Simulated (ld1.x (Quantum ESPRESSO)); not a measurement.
# Tc: generating and testing a PAW potential, part 2 of 2

Aim: build the potential from the settings below, then test how well it stands in for the atom: other configurations, scattering, ghost states and the plane-wave cutoff that it needs.

ld1.x (Quantum ESPRESSO) 7.5; LDA (PW92), scalar-relativistic. Step numbers count through all parts.

## (3) Testing the new file in other configurations

Input file Tc.test.in:

```
 &input
   title='Tc', zed=43., rel=1, dft='PW', iswitch=2,
   config='[Kr] 4d5 5s2 5p0'
 /
 &test
   file_pseudo='Tc.UPF', nconf=10,
   configts(1)='4s2 4p6 4d5 5s2 5p0',
   configts(2)='4s2 4p6 4d5 5s1 5p0',
   configts(3)='4s2 4p6 4d5 5s0 5p0',
   configts(4)='4s2 4p6 4d4 5s0 5p0',
   configts(5)='4s1 4p6 4d5 5s2 5p0',
   configts(6)='4s2 4p6 4d5 5s1 5p1',
   configts(7)='4s2 4p6 4d6 5s0 5p0',
   configts(8)='4s2 4p6 4d6 5s1 5p0',
   configts(9)='4s2 4p6 4d5 5s2 5p0', lsdts(9)=1,
   configts(10)='4s2 4p6 4d5 5s1 5p0', lsdts(10)=1
 /
```

On the command line:

```sh
$ ld1.x < Tc.test.in > Tc.test.out
```

Tc.test.out, the pseudopotential blocks:

```text
     ---------------------- Testing the pseudopotential ----------------------

     Tc
     scalar relativistic calculation

     atomic number is 43.00   valence charge is 15.00
     dft =SLA  PW   NOGX NOGC   lsd =0 sic =0 latt =0  beta=0.20 tr2=1.0E-14
     mesh =1231 r(mesh) = 100.86670 xmin = -7.00 dx = 0.01250

     n l     nl             e AE (Ry)        e PS (Ry)    De AE-PS (Ry)
     1 0     4S   1( 2.00)       -5.39415       -5.39397       -0.00018
     2 1     4P   1( 6.00)       -3.33689       -3.33675       -0.00014
     3 2     4D   1( 5.00)       -0.50065       -0.50061       -0.00004
     2 0     5S   1( 2.00)       -0.38654       -0.38652       -0.00002
     3 1     5P   1( 0.00)       -0.11179       -0.11181        0.00001

     eps = 2.9E-15  iter = 10

     Etot =   -8562.516803 Ry,   -4281.258401 Ha, -116498.975978 eV
     Etotps =  -386.695971 Ry,    -193.347985 Ha,   -5261.266713 eV

     Ekin =     226.861288 Ry,     113.430644 Ha,    3086.605065 eV
     Encl =    -498.761270 Ry,    -249.380635 Ha,   -6785.992777 eV
     Ehrt =     132.849226 Ry,      66.424613 Ha,    1807.505802 eV
     Ecxc =    -247.645215 Ry,    -123.822608 Ha,   -3369.384802 eV
     (Ecc =     -12.567451 Ry,      -6.283725 Ha,    -170.988881 eV)

     ---------------------- End of pseudopotential test ----------------------

     ---------------------- Testing the pseudopotential ----------------------

     Tc
     [...]
     n l     nl             e AE (Ry)        e PS (Ry)    De AE-PS (Ry)
     1 0     4S   1( 2.00)       -5.95547       -5.95559        0.00011
     2 1     4P   1( 6.00)       -3.89878       -3.89876       -0.00002
     3 2     4D   1( 5.00)       -1.05151       -1.05102       -0.00048
     2 0     5S   1( 1.00)       -0.86132       -0.86162        0.00030
     3 1     5P   1( 0.00)       -0.52037       -0.52106        0.00069

     eps = 3.6E-15  iter = 13

     Etot =   -8561.897650 Ry,   -4280.948825 Ha, -116490.551970 eV
     Etotps =  -386.076593 Ry,    -193.038297 Ha,   -5252.839650 eV
     dEtot_ae =       0.619153 Ry
     dEtot_ps =       0.619378 Ry,   Delta E=      -0.000225 Ry

     [...]
     ---------------------- End of pseudopotential test ----------------------

     ---------------------- Testing the pseudopotential ----------------------

     Tc
     [...]
     n l     nl             e AE (Ry)        e PS (Ry)    De AE-PS (Ry)
     1 0     4S   1( 2.00)       -6.59475       -6.59437       -0.00037
     2 1     4P   1( 6.00)       -4.53758       -4.53697       -0.00061
     3 2     4D   1( 5.00)       -1.67115       -1.66990       -0.00125
     2 0     5S   1( 0.00)       -1.37600       -1.37649        0.00048
     3 1     5P   1( 0.00)       -0.97279       -0.97864        0.00585  !

     eps = 1.1E-15  iter = 18

     Etot =   -8560.780845 Ry,   -4280.390422 Ha, -116475.357067 eV
     Etotps =  -384.959181 Ry,    -192.479591 Ha,   -5237.636483 eV
     dEtot_ae =       1.735958 Ry
     dEtot_ps =       1.736790 Ry,   Delta E=      -0.000832 Ry

     [...]
     ---------------------- End of pseudopotential test ----------------------

     ---------------------- Testing the pseudopotential ----------------------

     Tc
     [...]
     n l     nl             e AE (Ry)        e PS (Ry)    De AE-PS (Ry)
     1 0     4S   1( 2.00)       -7.62481       -7.63454        0.00973  !
     2 1     4P   1( 6.00)       -5.54884       -5.55543        0.00660  !
     3 2     4D   1( 4.00)       -2.59934       -2.60419        0.00485
     2 0     5S   1( 0.00)       -2.05912       -2.05806       -0.00106
     3 1     5P   1( 0.00)       -1.57769       -1.61474        0.03705  !

     eps = 9.6E-15  iter = 12

     Etot =   -8558.654574 Ry,   -4279.327287 Ha, -116446.427675 eV
     Etotps =  -382.831605 Ry,    -191.415803 Ha,   -5208.689341 eV
     dEtot_ae =       3.862229 Ry
     dEtot_ps =       3.864366 Ry,   Delta E=      -0.002136 Ry

     [...]
     ---------------------- End of pseudopotential test ----------------------

     ---------------------- Testing the pseudopotential ----------------------

     Tc
     [...]
     n l     nl             e AE (Ry)        e PS (Ry)    De AE-PS (Ry)
     1 0     4S   1( 1.00)       -6.39428       -6.42316        0.02888  !
     2 1     4P   1( 6.00)       -4.30369       -4.32445        0.02076  !
     3 2     4D   1( 5.00)       -1.34648       -1.35826        0.01179  !
     2 0     5S   1( 2.00)       -0.96500       -0.96526        0.00027
     3 1     5P   1( 0.00)       -0.58828       -0.60396        0.01568  !

     eps = 4.3E-15  iter = 17

     Etot =   -8556.638831 Ry,   -4278.319415 Ha, -116419.002095 eV
     Etotps =  -380.803406 Ry,    -190.401703 Ha,   -5181.094287 eV
     dEtot_ae =       5.877972 Ry
     dEtot_ps =       5.892565 Ry,   Delta E=      -0.014593 Ry

     [...]
     ---------------------- End of pseudopotential test ----------------------

     ---------------------- Testing the pseudopotential ----------------------

     Tc
     [...]
     n l     nl             e AE (Ry)        e PS (Ry)    De AE-PS (Ry)
     1 0     4S   1( 2.00)       -5.50128       -5.49851       -0.00277
     2 1     4P   1( 6.00)       -3.44404       -3.44103       -0.00301
     3 2     4D   1( 5.00)       -0.60085       -0.59829       -0.00256
     2 0     5S   1( 1.00)       -0.45491       -0.45469       -0.00022
     3 1     5P   1( 1.00)       -0.16484       -0.16440       -0.00043

     eps = 3.8E-15  iter = 21

     Etot =   -8562.234792 Ry,   -4281.117396 Ha, -116495.139030 eV
     Etotps =  -386.413682 Ry,    -193.206841 Ha,   -5257.425982 eV
     dEtot_ae =       0.282010 Ry
     dEtot_ps =       0.282289 Ry,   Delta E=      -0.000278 Ry

     [...]
     ---------------------- End of pseudopotential test ----------------------

     ---------------------- Testing the pseudopotential ----------------------

     Tc
     [...]
     n l     nl             e AE (Ry)        e PS (Ry)    De AE-PS (Ry)
     1 0     4S   1( 2.00)       -5.70130       -5.69824       -0.00306
     2 1     4P   1( 6.00)       -3.65641       -3.65414       -0.00227
     3 2     4D   1( 6.00)       -0.86289       -0.86104       -0.00185
     2 0     5S   1( 0.00)       -0.77192       -0.77354        0.00162
     3 1     5P   1( 0.00)       -0.45427       -0.45348       -0.00079

     eps = 1.7E-15  iter = 15

     Etot =   -8562.036534 Ry,   -4281.018267 Ha, -116492.441587 eV
     Etotps =  -386.213028 Ry,    -193.106514 Ha,   -5254.695939 eV
     dEtot_ae =       0.480269 Ry
     dEtot_ps =       0.482943 Ry,   Delta E=      -0.002674 Ry

     [...]
     ---------------------- End of pseudopotential test ----------------------

     ---------------------- Testing the pseudopotential ----------------------

     Tc
     [...]
     n l     nl             e AE (Ry)        e PS (Ry)    De AE-PS (Ry)
     1 0     4S   1( 2.00)       -5.17476       -5.17229       -0.00247
     2 1     4P   1( 6.00)       -3.12767       -3.12598       -0.00168
     3 2     4D   1( 6.00)       -0.34274       -0.34153       -0.00121
     2 0     5S   1( 1.00)       -0.32520       -0.32605        0.00085
     3 1     5P   1( 0.00)       -0.08063       -0.08084        0.00022

     eps = 3.0E-16  iter = 16

     Etot =   -8562.580886 Ry,   -4281.290443 Ha, -116499.847876 eV
     Etotps =  -386.758687 Ry,    -193.379343 Ha,   -5262.120007 eV
     dEtot_ae =      -0.064083 Ry
     dEtot_ps =      -0.062716 Ry,   Delta E=      -0.001367 Ry

     [...]
     ---------------------- End of pseudopotential test ----------------------

     ---------------------- Testing the pseudopotential ----------------------

     Tc
     [...]
     n l     nl             e AE (Ry)        e PS (Ry)    De AE-PS (Ry)
     1 0     4S   1( 1.00)       -5.46326       -5.46422        0.00096
     2 1     4P   1( 3.00)       -3.41271       -3.41315        0.00045
     3 2     4D   1( 5.00)       -0.57799       -0.57753       -0.00046
     2 0     5S   1( 1.00)       -0.42232       -0.42254        0.00022
     3 1     5P   1( 0.00)       -0.12842       -0.12817       -0.00024
     1 0     4S   2( 1.00)       -5.24759       -5.24768        0.00009
     2 1     4P   2( 3.00)       -3.18427       -3.18499        0.00071
     3 2     4D   2( 0.00)       -0.36101       -0.36218        0.00117
     2 0     5S   2( 1.00)       -0.33270       -0.33266       -0.00004
     3 1     5P   2( 0.00)       -0.09212       -0.09279        0.00066

     eps = 7.6E-15  iter = 22

     Etot =   -8562.786157 Ry,   -4281.393078 Ha, -116502.640727 eV
     Etotps =  -386.963445 Ry,    -193.481723 Ha,   -5264.905889 eV
     dEtot_ae =      -0.269354 Ry
     dEtot_ps =      -0.267474 Ry,   Delta E=      -0.001880 Ry

     [...]
     ---------------------- End of pseudopotential test ----------------------

     ---------------------- Testing the pseudopotential ----------------------

     Tc
     [...]
     n l     nl             e AE (Ry)        e PS (Ry)    De AE-PS (Ry)
     1 0     4S   1( 1.00)       -6.02287       -6.02412        0.00125
     2 1     4P   1( 3.00)       -3.97295       -3.97332        0.00036
     3 2     4D   1( 5.00)       -1.13170       -1.13094       -0.00076
     2 0     5S   1( 1.00)       -0.91369       -0.91418        0.00049
     3 1     5P   1( 0.00)       -0.55522       -0.55622        0.00100
     1 0     4S   2( 1.00)       -5.79720       -5.79736        0.00016
     2 1     4P   2( 3.00)       -3.73196       -3.73267        0.00072
     3 2     4D   2( 0.00)       -0.87751       -0.87846        0.00094
     2 0     5S   2( 0.00)       -0.73436       -0.73442        0.00006
     3 1     5P   2( 0.00)       -0.42989       -0.43018        0.00029

     eps = 2.4E-15  iter = 14

     Etot =   -8562.249144 Ry,   -4281.124572 Ha, -116495.334293 eV
     Etotps =  -386.426357 Ry,    -193.213178 Ha,   -5257.598426 eV
     dEtot_ae =       0.267659 Ry
     dEtot_ps =       0.269614 Ry,   Delta E=      -0.001955 Ry

     [...]
     ---------------------- End of pseudopotential test ----------------------
```

The tests as a table, with energies relative to 4s2 4p6 4d5 5s2 5p0. Spin-polarised rows fill open shells by Hund's rule and count from the unpolarised reference. The frozen-core shift comes from a second all-electron run, not shown, with the core orbitals held at their reference shape; it is that run's ΔE less the relaxed one.

```csv
valence configuration,charge,ΔE all-electron (eV),error AE − PS (meV),frozen-core shift (meV)
4s2 4p6 4d5 5s1 5p0,+1,8.424,-3.1,+1.3
4s2 4p6 4d5 5s0 5p0,+2,23.619,-11,+3.3
4s2 4p6 4d4 5s0 5p0,+3,52.548,-29,+2.5
4s1 4p6 4d5 5s2 5p0,+1,79.974,-199,+22
4s2 4p6 4d5 5s1 5p1,0,3.837,-3.8,+0.4
4s2 4p6 4d6 5s0 5p0,+1,6.534,-36,+4.8
4s2 4p6 4d6 5s1 5p0,0,-0.872,-19,+3.3
4s2 4p6 4d5 5s2 5p0 (spin-polarised),0,-3.665,-26,+2.2
4s2 4p6 4d5 5s1 5p0 (spin-polarised),+1,3.642,-27,+3.3
```

## (4) Logarithmic derivatives

Taken from the files of the generation run. The phase is arctan(r·u′/u) with u = r·R, unwrapped, with energies in Ry. A pole is an energy at which the radial function vanishes at the test radius. The pseudo phase is shifted by a multiple of π to meet the all-electron one at the reference energy. Levels narrower than the energy grid can be missing from the poles. Left out: s, p, where the overlap operator is not positive , so their phases aren't trusted. The last column is the largest difference on the grid between −1 and +1 Ry.

| channel | radius (bohr) | reference (Ry) | poles AE | poles PS | window around the reference with phases within 0.05 rad (Ry) | largest difference near zero (rad) |
| --- | --- | --- | --- | --- | --- | --- |
| d | 2.24 | -0.50 | 0.32 | 0.33 | the whole range | 0.000 |

Phases (rad) along the scan:

| E (Ry) | d AE | d PS |
| --- | --- | --- |
| -7.00 | 1.398 | 1.398 |
| -6.48 | 1.390 | 1.390 |
| -5.96 | 1.382 | 1.382 |
| -5.44 | 1.372 | 1.372 |
| -4.92 | 1.360 | 1.360 |
| -4.40 | 1.346 | 1.346 |
| -3.88 | 1.328 | 1.328 |
| -3.36 | 1.305 | 1.305 |
| -2.84 | 1.272 | 1.272 |
| -2.32 | 1.223 | 1.223 |
| -1.80 | 1.133 | 1.133 |
| -1.28 | 0.906 | 0.906 |
| -0.76 | -0.137 | -0.137 |
| -0.24 | -1.300 | -1.300 |
| 0.28 | -1.558 | -1.558 |
| 0.80 | -1.671 | -1.671 |
| 1.32 | -1.750 | -1.750 |
| 1.84 | -1.827 | -1.827 |
| 2.36 | -1.924 | -1.924 |
| 2.88 | -2.075 | -2.075 |
| 3.40 | -2.373 | -2.372 |
| 3.92 | -3.038 | -3.031 |
| 4.44 | -3.834 | -3.826 |
| 4.96 | -4.227 | -4.221 |

## (5) Plane-wave convergence, by spherical Bessel functions

A separate test, outside the generator: the pseudo-atom's Hamiltonian at the reference potential is diagonalised in spherical Bessel functions j_l(qr) that vanish at 20 bohr, with q² up to the cutoff.

No cutoffs are read. The overlap operator is not positive in s, p (lowest eigenvalue -27.903), so the test is not defined there. The ghost test is not conclusive.

## (6) Outcome

The summary covers parts 1 to 2.

| quantity | value |
| --- | --- |
| cutoffs | not determined |
| bound ghosts | not determined |
| largest test error (AE − PS), unpolarised tests | -199 meV, for 4s1 4p6 4d5 5s2 5p0 |
| largest phase difference near zero energy, channels read | 0.000 rad |
| lowest eigenvalue of the overlap (Bessel basis) | -27.903 (s) |

What this shows: The overlap operator is not positive definite in s, p, so a plane-wave run would break down once the basis is large enough. By total energies transferability is fair for so large an energy: the largest error is 199 meV on 80.0 eV, for 4s1 4p6 4d5 5s2 5p0. That test lies far up in energy; among those under 40 eV, nearer to bonding, the largest error is 36 meV. Freezing the core alone would shift it much less, so the error comes from the pseudisation. No cutoffs are read. Ghosts could not be judged. Near zero energy the phases of the channels with partial waves that could be evaluated agree within 0.001 rad. All of this concerns the isolated atom, not yet a solid.

The calculation behind this took 4.6 s (wall time) on one thread of Arm Neoverse V1. The machine was shared, so the time is rough.
